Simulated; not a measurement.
# Cd2Pt: one candidate structure, part 2 of 3

Where does Cd2Pt go from the start given, MoSi2 (C11b) type (I4/mmm, No. 139)?

DFT PBE, scalar-relativistic, plane waves, PAW. Earlier steps stand in the parts before.

**3. Coarse relaxation**

input.yaml

```yaml
crystal:
  lattice:
    - [-1.8356479843, 1.8356479843, 4.5030739614]
    - [1.8356479843, -1.8356479843, 4.5030739614]
    - [1.8356479843, 1.8356479843, -4.5030739614]
  atoms:
    - { symbol: Cd, position: [0.665, 0.665, 0.0] }
    - { symbol: Cd, position: [0.335, 0.335, 0.0] }
    - { symbol: Pt, position: [0.0, 0.0, 0.0] }
basis:
  ecutwfc: 420
kpoints:
  mp_grid: { grid: [6, 6, 6] }
hamiltonian:
  xc: pbe
scf:
  occupations: { method: gaussian, width: 0.1 }
  lower_state_search: "off"
output:
  forces: true
  stress: true
  eigenvalues: true
relax:
  adjacent_minimum: "off"
  f_tol: 0.04
  max_steps: 70
  cell: { stress_tol: 0.4 }
```

The run is started by

```sh
> dft run input.yaml --threads 1 --pin off --max-ram 2560MiB --backend cpu --events-out ev --progress --plain --runs-dir out
```

What it wrote:

```text
Warning: RAYON_NUM_THREADS=1 ignored (pool sized by the plan → 1); use --threads N
basis.fft_grid_basis auto: the FFT boxes are laid along the combinations [[1, 0, 1], [0, 1, 1], [0, 0, 1]] of the cell's own vectors, 3.671, 3.671 and 5.198 Å long. The dense box has 25×25×36 points. Along the cell's own vectors, as sized, it would have 36×36×36, 2.07 times as many. Of the 16 symmetry operations that the crystal satisfies within crystal.symmetry.tolerance (time reversal apart; of a slab, those that keep its plane) the dense box along the cell's own vectors carries 16, and the one as laid loses 12 of those. basis.fft_grid_basis: typed keeps the cell's own vectors: state it where this run's energies or levels are differenced outside the engine with another run's, or held beside a run that keeps those vectors.
Engine: dft, aarch64-unknown-linux-gnu
Pseudopotentials: kind: paw
Pseudopotential: Cd, paw, valence charge 20, recommended cutoff 420 eV (normal), Cd.paw
Pseudopotential: Pt, paw, valence charge 18, recommended cutoff 420 eV (normal), Pt.paw
Functional definition: PBE
  parameter kappa = 0.804
  parameter beta = 0.06672455060314922
  exchange = pbe_x(kappa = kappa, mu = beta*pi^2/3)
  correlation = pbe_c(beta = beta)
Crystal: 3 atoms, lattice volume = 60.694 Å³
Basis set: ecut = 420 eV, 1203 PW (Γ), FFT grids on a1+a3, a2+a3, a3, exchange–correlation on 50×50×72 points (8 copies of the dense FFT grid, shifted against one another)
Bands: 35, of which v1, the nominal top of the filled ones, is band 29 counted from 1 (28 counted from 0)
Symmetry: 16 space group operations
Space group: I4/mmm (ITA 139), of the structure as read, at distance tolerance 3.9e-5 Å
k-points: 30 of 216
Non-local potential: Cd, projectors of the file, l = 0: 3, l = 1: 2, l = 2: 2, l = 3: 1
Non-local potential: Pt, projectors of the file, l = 0: 3, l = 1: 2, l = 2: 2, l = 3: 1
PAW form: soft (Blöchl's): semilocal exchange-correlation on the pseudo side does not see the compensation charge
PAW one-centre angular grid: Cd, 590 points (default); XC on 64 Gauss nodes
PAW one-centre angular grid: Pt, 590 points (default); XC on 64 Gauss nodes
Initial density: superposition of atomic densities (neutral atoms: chi_scale 0, normalization atom), corrected by the library's trained network
Initial wavefunctions: pseudopotential atomic-orbital guess
Functional: x = pbe(κ = 0.804, μ = 0.2195149727645171), c = pbe(β = 0.06672455060314922)
SCF iter   1: F=—  HF=-29032.417852 eV  |F-HF|=—  |Δ(HF+E_count)|=         —  Δρ=2.51e-3  dr2=3.03e-3  ethr=1.77e-3  ⟨swp⟩=5.6  Hψ=3692  notcnv=0  defer=6
preconditioner: auto → Kerker (q_TF=auto, 2.708 Å⁻¹)  [metal: Δε(μ)=0.101 eV  Ē_g=11.465 eV  σ=0.100 eV  W_gap=0.48  n_scr=22 (ndim 8)  ℏωp=27.8 eV  f_vac=0.000  D(μ)=0.90/eV (n_scr^D=2)]
SCF iter   2: F=—  HF=-29032.418817 eV  |F-HF|=—  |Δ(HF+E_count)|=   9.64e-4  Δρ=1.43e-3  dr2=9.37e-4  ethr=5.23e-6  ⟨swp⟩=2.7  Hψ=1859  notcnv=0  defer=7
SCF iter   3: F=—  HF=-29032.418738 eV  |F-HF|=—  |Δ(HF+E_count)|=   7.89e-5  Δρ=3.83e-4  dr2=1.33e-4  ethr=1.62e-6  ⟨swp⟩=2.1  Hψ=1181  notcnv=0  defer=7
SCF iter   4: F=—  HF=-29032.418723 eV  |F-HF|=—  |Δ(HF+E_count)|=   1.49e-5  Δρ=1.33e-4  dr2=1.38e-5  ethr=2.29e-7  ⟨swp⟩=2.0  Hψ=1097  notcnv=0  defer=7
SCF iter   5: F=—  HF=-29032.418712 eV  |F-HF|=—  |Δ(HF+E_count)|=   1.11e-5  Δρ=3.04e-5  dr2=9.54e-7  ethr=2.38e-8  ⟨swp⟩=2.1  Hψ=1155  notcnv=0  defer=7
SCF iter   6: F=—  HF=-29032.418711 eV  |F-HF|=—  |Δ(HF+E_count)|=   8.28e-8  Δρ=1.37e-5  dr2=1.11e-7  ethr=1.64e-9  ⟨swp⟩=2.3  Hψ=1570  notcnv=0  defer=7
SCF iter   7: F=-29032.418711 eV  HF=-29032.418711 eV  |F-HF|=5.26e-9  |Δ(HF+E_count)|=   1.60e-8  Δρ=3.80e-6  dr2=1.05e-8  ethr=1.72e-10  ⟨swp⟩=7.5  Hψ=3778  notcnv=0
SCF 1 converged in 7 iterations: F = -29032.418711 eV  dr2 = 1.05e-8
relax step   1: F+E_penalty+E_count = -29032.41871147 eV  Δ(F+E_penalty+E_count) = +0.000e0 eV  max|allowed force component| = 3.713e-1 eV/Å  Δτ_max = 0.0000 Å  P = -5.896 GPa  Ω = 60.694 Å³  (7 SCF iters, dr2 threshold 1.00e-7 eV, accepted)
Crystal: 3 atoms, lattice volume = 52.945 Å³
Basis set: ecut = 420 eV, 1047 PW (Γ), FFT grids on a1+a3, a2+a3, a3, exchange–correlation on 50×50×72 points (8 copies of the dense FFT grid, shifted against one another)
Initial density: handed on by an earlier stage of this run
Initial wavefunctions: those handed on with the density
iter 1 solved again at ethr=1.92e-4 eV; its pass at ethr=3.10e-3 eV (dr2=1.11e-1 eV) is discarded
SCF iter   1: F=—  HF=-29032.418470 eV  |F-HF|=—  |Δ(HF+E_count)|=         —  Δρ=1.20e-2  dr2=1.12e-1  ethr=1.92e-4  ⟨swp⟩=1.3  Hψ=4800  notcnv=0
preconditioner: auto → Kerker (q_TF=auto, 2.770 Å⁻¹)  [metal: Δε(μ)=0.053 eV  Ē_g=12.411 eV  σ=0.100 eV  W_gap=0.29  n_scr=14 (ndim 8)  ℏωp=29.8 eV  f_vac=0.000  D(μ)=1.69/eV (n_scr^D=10)]
SCF iter   2: F=—  HF=-29032.395086 eV  |F-HF|=—  |Δ(HF+E_count)|=   2.34e-2  Δρ=4.41e-3  dr2=9.63e-3  ethr=1.92e-4  ⟨swp⟩=2.0  Hψ=1261  notcnv=0
SCF iter   3: F=—  HF=-29032.393528 eV  |F-HF|=—  |Δ(HF+E_count)|=   1.56e-3  Δρ=1.75e-3  dr2=8.24e-4  ethr=1.66e-5  ⟨swp⟩=2.3  Hψ=1554  notcnv=0
SCF iter   4: F=—  HF=-29032.393584 eV  |F-HF|=—  |Δ(HF+E_count)|=   5.63e-5  Δρ=2.39e-4  dr2=2.75e-5  ethr=1.42e-6  ⟨swp⟩=2.0  Hψ=1503  notcnv=0
SCF iter   5: F=—  HF=-29032.393598 eV  |F-HF|=—  |Δ(HF+E_count)|=   1.40e-5  Δρ=1.05e-4  dr2=5.27e-6  ethr=4.75e-8  ⟨swp⟩=2.0  Hψ=1695  notcnv=0
SCF iter   6: F=—  HF=-29032.393598 eV  |F-HF|=—  |Δ(HF+E_count)|=   6.30e-8  Δρ=2.54e-5  dr2=3.09e-7  ethr=9.08e-9  ⟨swp⟩=2.4  Hψ=1582  notcnv=0
SCF iter   7: F=-29032.393598 eV  HF=-29032.393598 eV  |F-HF|=1.20e-9  |Δ(HF+E_count)|=   4.64e-8  Δρ=5.74e-6  dr2=1.67e-8  ethr=5.17e-10  ⟨swp⟩=6.1  Hψ=3550  notcnv=0
SCF 2 converged in 7 iterations: F = -29032.393598 eV  dr2 = 1.67e-8
relax step   2: F+E_penalty+E_count = -29032.39359806 eV  Δ(F+E_penalty+E_count) = +2.511e-2 eV  max|allowed force component| = 6.179e-1 eV/Å  Δτ_max = 0.0675 Å  P = +9.349 GPa  Ω = 52.945 Å³  energy of the carried Pulay correction = +3.276e-3 eV  (7 SCF iters, dr2 threshold 3.00e-7 eV, rejected (line search))
Crystal: 3 atoms, lattice volume = 57.364 Å³
Basis set: ecut = 420 eV, 1091 PW (Γ), FFT grids on a1+a3, a2+a3, a3, exchange–correlation on 50×50×72 points (8 copies of the dense FFT grid, shifted against one another)
iter 1 solved again at ethr=7.28e-5 eV; its pass at ethr=3.10e-3 eV (dr2=4.22e-2 eV) is discarded
SCF iter   1: F=—  HF=-29032.519751 eV  |F-HF|=—  |Δ(HF+E_count)|=         —  Δρ=7.12e-3  dr2=4.36e-2  ethr=7.28e-5  ⟨swp⟩=1.3  Hψ=4911  notcnv=0
preconditioner: auto → Kerker (q_TF=auto, 2.733 Å⁻¹)  [metal: Δε(μ)=0.088 eV  Ē_g=11.855 eV  σ=0.100 eV  W_gap=0.43  n_scr=14 (ndim 8)  ℏωp=28.6 eV  f_vac=0.000  D(μ)=0.96/eV (n_scr^D=2)]
SCF iter   2: F=—  HF=-29032.510712 eV  |F-HF|=—  |Δ(HF+E_count)|=   9.04e-3  Δρ=2.74e-3  dr2=3.99e-3  ethr=7.28e-5  ⟨swp⟩=2.0  Hψ=1172  notcnv=0
SCF iter   3: F=—  HF=-29032.510065 eV  |F-HF|=—  |Δ(HF+E_count)|=   6.47e-4  Δρ=1.10e-3  dr2=3.83e-4  ethr=6.87e-6  ⟨swp⟩=2.8  Hψ=1576  notcnv=0
SCF iter   4: F=—  HF=-29032.510082 eV  |F-HF|=—  |Δ(HF+E_count)|=   1.74e-5  Δρ=1.70e-4  dr2=1.77e-5  ethr=6.61e-7  ⟨swp⟩=2.1  Hψ=1539  notcnv=0
SCF iter   5: F=—  HF=-29032.510073 eV  |F-HF|=—  |Δ(HF+E_count)|=   9.35e-6  Δρ=7.46e-5  dr2=2.42e-6  ethr=3.05e-8  ⟨swp⟩=2.6  Hψ=1906  notcnv=0
SCF iter   6: F=—  HF=-29032.510065 eV  |F-HF|=—  |Δ(HF+E_count)|=   7.39e-6  Δρ=1.75e-5  dr2=1.46e-7  ethr=4.17e-9  ⟨swp⟩=2.1  Hψ=1570  notcnv=0
SCF iter   7: F=—  HF=-29032.510065 eV  |F-HF|=—  |Δ(HF+E_count)|=   3.88e-8  Δρ=3.97e-6  dr2=8.42e-9  ethr=2.52e-10  ⟨swp⟩=2.2  Hψ=1327  notcnv=0
SCF iter   8: F=-29032.510065 eV  HF=-29032.510065 eV  |F-HF|=1.56e-10  |Δ(HF+E_count)|=   1.20e-9  Δρ=1.11e-6  dr2=5.55e-10  ethr=3.31e-12  ⟨swp⟩=4.2  Hψ=3473  notcnv=0
SCF 3 converged in 8 iterations: F = -29032.510065 eV  dr2 = 5.55e-10
relax step   3: F+E_penalty+E_count = -29032.51006543 eV  Δ(F+E_penalty+E_count) = -9.135e-2 eV  max|allowed force component| = 1.246e-1 eV/Å  Δτ_max = 0.0257 Å  P = -1.137 GPa  Ω = 57.364 Å³  energy of the carried Pulay correction = +1.355e-3 eV  (8 SCF iters, accepted)
Crystal: 3 atoms, lattice volume = 56.501 Å³
Basis set: ecut = 420 eV, 1087 PW (Γ), FFT grids on a1+a3, a2+a3, a3, exchange–correlation on 50×50×72 points (8 copies of the dense FFT grid, shifted against one another)
iter 1 solved again at ethr=3.65e-6 eV; its pass at ethr=3.10e-3 eV (dr2=2.12e-3 eV) is discarded
SCF iter   1: F=—  HF=-29032.516168 eV  |F-HF|=—  |Δ(HF+E_count)|=         —  Δρ=1.63e-3  dr2=1.79e-3  ethr=3.65e-6  ⟨swp⟩=1.3  Hψ=4902  notcnv=0
preconditioner: auto → none  [insulator: Δε(μ)=0.154 eV  Ē_g=11.938 eV  σ=0.100 eV  W_gap=0.70  n_scr=14 (ndim 8)  ℏωp=28.8 eV  f_vac=0.000  D(μ)=0.98/eV (n_scr^D=2)  ε∞_Penn≈6.8]
SCF iter   2: F=—  HF=-29032.515802 eV  |F-HF|=—  |Δ(HF+E_count)|=   3.67e-4  Δρ=5.50e-4  dr2=1.53e-4  ethr=3.09e-6  ⟨swp⟩=2.7  Hψ=1539  notcnv=0
SCF iter   3: F=—  HF=-29032.515765 eV  |F-HF|=—  |Δ(HF+E_count)|=   3.65e-5  Δρ=1.94e-4  dr2=1.46e-5  ethr=2.65e-7  ⟨swp⟩=2.3  Hψ=1319  notcnv=0
SCF iter   4: F=—  HF=-29032.515763 eV  |F-HF|=—  |Δ(HF+E_count)|=   1.97e-6  Δρ=6.31e-5  dr2=7.84e-7  ethr=2.51e-8  ⟨swp⟩=2.0  Hψ=1551  notcnv=0
iter 5 did not close the SCF: its close was put off for the readings that it lacked (scf_convergence_deferred on its scf_iter line)
SCF iter   5: F=-29032.515763 eV  HF=-29032.515763 eV  |F-HF|=3.43e-9  |Δ(HF+E_count)|=   2.54e-7  Δρ=7.44e-6  dr2=1.33e-8  ethr=1.35e-9  ⟨swp⟩=2.8  Hψ=1891  notcnv=0
SCF iter   6: F=-29032.515763 eV  HF=-29032.515763 eV  |F-HF|=5.42e-10  |Δ(HF+E_count)|=   6.98e-9  Δρ=1.95e-6  dr2=1.10e-9  ethr=2.29e-11  ⟨swp⟩=1.5  Hψ=2957  notcnv=0
SCF 4 converged in 6 iterations: F = -29032.515763 eV  dr2 = 1.10e-9
relax step   4: F+E_penalty+E_count = -29032.51576332 eV  Δ(F+E_penalty+E_count) = -5.698e-3 eV  max|allowed force component| = 8.070e-3 eV/Å  Δτ_max = 0.0136 Å  P = +0.465 GPa  Ω = 56.501 Å³  energy of the carried Pulay correction = +1.719e-3 eV  (6 SCF iters, dr2 threshold 3.00e-7 eV, accepted)
Crystal: 3 atoms, lattice volume = 56.612 Å³
iter 1 solved again at ethr=2.45e-7 eV; its pass at ethr=3.10e-3 eV (dr2=1.42e-4 eV) is discarded
SCF iter   1: F=—  HF=-29032.517510 eV  |F-HF|=—  |Δ(HF+E_count)|=         —  Δρ=8.67e-4  dr2=1.80e-4  ethr=2.45e-7  ⟨swp⟩=2.2  Hψ=5590  notcnv=0
preconditioner: auto → none  [insulator: Δε(μ)=0.181 eV  Ē_g=11.922 eV  σ=0.100 eV  W_gap=0.75  n_scr=14 (ndim 8)  ℏωp=28.8 eV  f_vac=0.000  D(μ)=0.80/eV (n_scr^D=2)  ε∞_Penn≈6.8]
SCF iter   2: F=—  HF=-29032.517473 eV  |F-HF|=—  |Δ(HF+E_count)|=   3.71e-5  Δρ=3.84e-4  dr2=2.45e-5  ethr=2.45e-7  ⟨swp⟩=2.0  Hψ=1508  notcnv=0
SCF iter   3: F=—  HF=-29032.517477 eV  |F-HF|=—  |Δ(HF+E_count)|=   3.78e-6  Δρ=1.08e-4  dr2=4.30e-6  ethr=4.23e-8  ⟨swp⟩=2.1  Hψ=1537  notcnv=0
iter 4 did not close the SCF: its close was put off for the readings that it lacked (scf_convergence_deferred on its scf_iter line)
SCF iter   4: F=-29032.517476 eV  HF=-29032.517476 eV  |F-HF|=8.49e-9  |Δ(HF+E_count)|=   4.09e-7  Δρ=2.45e-5  dr2=1.59e-7  ethr=7.42e-9  ⟨swp⟩=2.0  Hψ=1532  notcnv=0
iter 5 did not close the SCF: its close was put off for the readings that it lacked (scf_convergence_deferred on its scf_iter line)
SCF iter   5: F=-29032.517476 eV  HF=-29032.517476 eV  |F-HF|=2.51e-10  |Δ(HF+E_count)|=   2.98e-8  Δρ=4.04e-6  dr2=4.37e-9  ethr=2.74e-10  ⟨swp⟩=2.0  Hψ=1540  notcnv=0
SCF iter   6: F=-29032.517476 eV  HF=-29032.517476 eV  |F-HF|=2.55e-11  |Δ(HF+E_count)|=  8.91e-10  Δρ=1.25e-6  dr2=3.58e-10  ethr=7.54e-12  ⟨swp⟩=1.6  Hψ=2931  notcnv=0
SCF 5 converged in 6 iterations: F = -29032.517476 eV  dr2 = 3.58e-10
relax step   5: F+E_penalty+E_count = -29032.51747648 eV  Δ(F+E_penalty+E_count) = -1.713e-3 eV  max|allowed force component| = 1.094e-2 eV/Å  Δτ_max = 0.0064 Å  P = +0.212 GPa  Ω = 56.612 Å³  energy of the carried Pulay correction = +1.672e-3 eV  (6 SCF iters, dr2 threshold 3.00e-7 eV, accepted)
Basis set: ecut = 420 eV, 1087 PW (Γ), FFT grids on a1+a3, a2+a3, a3, exchange–correlation on 48×48×72 points (8 copies of the dense FFT grid, shifted against one another)
Initial wavefunctions: pseudopotential atomic-orbital guess (no wavefunctions were taken with the density)
iter 1 solved again at ethr=1.04e-8 eV; its pass at ethr=3.10e-3 eV (dr2=6.01e-6 eV) is discarded
SCF iter   1: F=—  HF=-29032.515655 eV  |F-HF|=—  |Δ(HF+E_count)|=         —  Δρ=2.17e-4  dr2=4.36e-6  ethr=1.04e-8  ⟨swp⟩=3.2  Hψ=6476  notcnv=0
preconditioner: auto → none  [insulator: Δε(μ)=0.181 eV  Ē_g=11.921 eV  σ=0.100 eV  W_gap=0.75  n_scr=14 (ndim 8)  ℏωp=28.8 eV  f_vac=0.000  D(μ)=0.81/eV (n_scr^D=2)  ε∞_Penn≈6.8]
SCF iter   2: F=—  HF=-29032.515660 eV  |F-HF|=—  |Δ(HF+E_count)|=   5.36e-6  Δρ=9.71e-5  dr2=9.75e-7  ethr=7.52e-9  ⟨swp⟩=2.0  Hψ=1624  notcnv=0
SCF iter   3: F=—  HF=-29032.515661 eV  |F-HF|=—  |Δ(HF+E_count)|=   8.98e-7  Δρ=2.53e-5  dr2=9.84e-8  ethr=1.68e-9  ⟨swp⟩=2.0  Hψ=1486  notcnv=0
SCF iter   4: F=—  HF=-29032.515661 eV  |F-HF|=—  |Δ(HF+E_count)|=   3.70e-8  Δρ=4.04e-6  dr2=2.60e-9  ethr=1.70e-10  ⟨swp⟩=2.0  Hψ=1718  notcnv=0
iter 5 did not close the SCF: its close was put off for the readings that it lacked (scf_convergence_deferred on its scf_iter line)
SCF iter   5: F=-29032.515661 eV  HF=-29032.515661 eV  |F-HF|=4.37e-11  |Δ(HF+E_count)|=   3.40e-9  Δρ=8.56e-7  dr2=1.76e-10  ethr=4.49e-12  ⟨swp⟩=2.9  Hψ=1895  notcnv=0
SCF iter   6: F=-29032.515661 eV  HF=-29032.515661 eV  |F-HF|=4.37e-11  |Δ(HF+E_count)|=  1.13e-10  Δρ=2.16e-7  dr2=5.54e-11  ethr=1.00e-12  ⟨swp⟩=2.0  Hψ=3265  notcnv=0
SCF 6 converged in 6 iterations: F = -29032.515661 eV  dr2 = 5.54e-11
relax step   6: F+E_penalty+E_count = -29032.51566122 eV  Δ(F+E_penalty+E_count) = +1.815e-3 eV  max|allowed force component| = 1.105e-2 eV/Å  Δτ_max = 0.0000 Å  P = +0.218 GPa  Ω = 56.612 Å³  stress off target by 2.45e-1 GPa  SCF on the basis re-selected at this cell (its energy is not comparable with the rows above)  (6 SCF iters)
basis re-selected at this cell: Δ(F+E_penalty+E_count) = +1.815e-3 eV, ΔP = +0.006 GPa vs the last step (what re-selecting the basis moved, of the pressure what is left beyond the Pulay correction that the steps carried, after the strain that the cell walked since its last selection, with what the two solves' SCF thresholds leave and, on support functions, any second-order correction that the steps lacked; it is no measure of the basis error at this ecutwfc). The dense FFT grid was sized anew with the basis: this SCF ran on 24×24×36 points, the steps before it on 25×25×36, so part of this shift can come from that change (see relax.cell in the input reference). This SCF's stress stands 2.45e-1 GPa from its target on what of the cell is left free (relax.cell.stress_tol is 4.00e-1 GPa) and its largest allowed force component is 1.11e-2 eV/Å (relax.f_tol is 4.00e-2 eV/Å): within both
SCF converged after 6 iterations
Free energy (F): -29032.515661 eV
Harris-Foulkes:  -29032.515661 eV  (|F-HF|=4.37e-11)
Internal energy: -29032.511615 eV  (E = F + TS)
E sigma→0 (E₀):  -29032.513638 eV
Entropy (-TS):   -0.004046 eV (-1.349 meV/atom)
Fermi energy:    17.011234 eV
--- Per-component energies (eV) ---
  E_band       = -906.921642
  E_kinetic    = 1648.778124
  E_local      = -7200.280314  (includes V_loc(G=0)·N_el)
  E_nonlocal   = 265.981672
  E_hartree    = 3246.214385
  E_xc         = -616.386116
  E_vxc        = -747.645127  (∫ρ·V_xc dr)
  E_paw        = -17618.989905  (= ΣΔE_a)
  E_vpaw       = -1366.184916  (= ΣTr[D̂ρ^β])
  E_aug_tail   = 0.000221  (compensation charges beyond the density's cutoff)
  E_ewald      = -8757.829683
  E_smearing   = -0.004046  (= −TS)
  E_closure    = 0.000000  (closes the sum)
  Σ components = -29032.515661   (vs F -29032.515661, Δ=0.00e0)
--- Forces (eV/Å), atoms counted from 1 ---
  atom   1  Cd    -0.00000000     0.00000000     0.01105226
  atom   2  Cd     0.00000000     0.00000000    -0.01105226
  atom   3  Pt    -0.00000000     0.00000000     0.00000000
  max |Σ_I F_I| component: 6.94e-18 eV/Å
--- Stress (GPa, compression-positive) ---
        0.204574       0.000000       0.000000
        0.000000       0.204574       0.000000
        0.000000      -0.000000       0.245360
  P = ⅓ Tr σ = 0.2182 GPa (2.182 kbar)
--- Band table (eV; the first three rows and the last of 30) ---
  k-point 0: bands = ["-85.5987", "-85.5930", "-80.5610", "-46.6764", "-46.6578", "-46.6578", "-46.6392", "-46.6392", "-46.6324", "-34.8422", "-34.8021", "-34.8021", "7.9124", "8.0278", "8.1647", "8.2077", "8.3059", "8.4240", "8.4240", "8.4438", "8.5782", "8.5782", "8.9563", "13.2549", "14.1639", "14.6415", "14.6415", "15.3775", "17.8308", "18.9344", "24.0792", "24.0792", "24.4394", "24.4394", "24.9401"]
  k-point 1: bands = ["-85.5981", "-85.5934", "-80.5609", "-46.6761", "-46.6592", "-46.6553", "-46.6440", "-46.6393", "-46.6317", "-34.8417", "-34.8051", "-34.8050", "7.9155", "8.0291", "8.2565", "8.2781", "8.3480", "8.3821", "8.4169", "8.4321", "8.7328", "8.9681", "9.0112", "13.6693", "14.3985", "14.4095", "14.4899", "15.0711", "18.9009", "19.4390", "21.0543", "21.2094", "22.2218", "22.5494", "28.0868"]
  k-point 2: bands = ["-85.5970", "-85.5943", "-80.5607", "-46.6736", "-46.6620", "-46.6554", "-46.6479", "-46.6394", "-46.6326", "-34.8408", "-34.8109", "-34.8108", "7.6479", "8.0467", "8.1414", "8.1617", "8.3585", "8.3597", "8.5856", "8.6253", "8.8225", "9.0868", "11.3533", "13.6107", "13.7678", "14.4124", "14.8819", "15.1492", "18.3908", "19.7521", "20.0378", "20.5831", "21.3395", "21.8333", "22.2517"]
  k-point 29: bands = ["-85.5969", "-85.5947", "-80.5610", "-46.6601", "-46.6601", "-46.6599", "-46.6488", "-46.6369", "-46.6369", "-34.8425", "-34.8021", "-34.8021", "7.5714", "7.7312", "8.1233", "8.1233", "8.2904", "8.6386", "8.7521", "8.8141", "8.8922", "8.8922", "10.0560", "10.6985", "14.1813", "14.9979", "15.0274", "15.0274", "15.3845", "20.6257", "20.6257", "24.5868", "25.5286", "26.7686", "29.5664"]
--- Relaxed structure (5 steps of the walk, 4 accepted, 1 SCFs on fresh bases) ---
  F+E_penalty+E_count = -29032.51566122 eV   max|allowed force component| = 1.105e-2 eV/Å   (the final SCF, on the basis selected at the relaxed cell)
  cell:  # Å, volume = 56.6115 Å³
    - [-1.7735733921259862, 1.7735733921259862, 4.499317309531091]
    - [1.7735733921259862, -1.7735733921259862, 4.499317309531091]
    - [1.7735733921259862, 1.7735733921259862, -4.499317309531091]
  atoms:
    - { symbol: Cd, position: [0.659937014715814, 0.659937014715814, -2.255943093679441e-35] }
    - { symbol: Cd, position: [0.34006298528418594, 0.34006298528418594, -1.840394808010565e-35] }
    - { symbol: Pt, position: [-4.494361124544053e-19, -4.494361124544053e-19, 2.540989135148115e-35] }
```

It took 22 s on 1 thread of Arm Neoverse V2, shared host; peak memory 0.34 GiB.

The steps of the relaxation:

```csv
step,energy from step 1 (eV/cell),largest force component (eV/Å),pressure (GPa),volume (Å³)
1,0.0000,0.3713,-5.90,60.69
2,0.0251,0.6179,9.35,52.95
3,-0.0914,0.1246,-1.14,57.36
4,-0.0971,0.0081,0.47,56.50
5,-0.0988,0.0109,0.21,56.61
6,-0.0970,0.0111,0.22,56.61
```

Step 1 is the start. Step 6 repeats the geometry before it on a plane-wave basis chosen anew for that cell, so its energy need not be comparable with the rows above. Step 2 was tried and not accepted.

Lengths and angles in the start's conventional setting:

|  | before | after | change |
| --- | --- | --- | --- |
| a (Å) | 3.671 | 3.547 | -3.4 % |
| b (Å) | 3.671 | 3.547 | -3.4 % |
| c (Å) | 9.006 | 8.999 | -0.1 % |
| volume (Å³/atom) | 20.23 | 18.87 | -6.7 % |
| shortest distance (Å) | 2.972 | 2.878 | -3.1 % |
| space group (0.01 Å) | I4/mmm | I4/mmm | same |

Forces and stress were held to the start's 16 operations: a distortion of lower symmetry was not tested.

(Continued in part 3 of 3.)
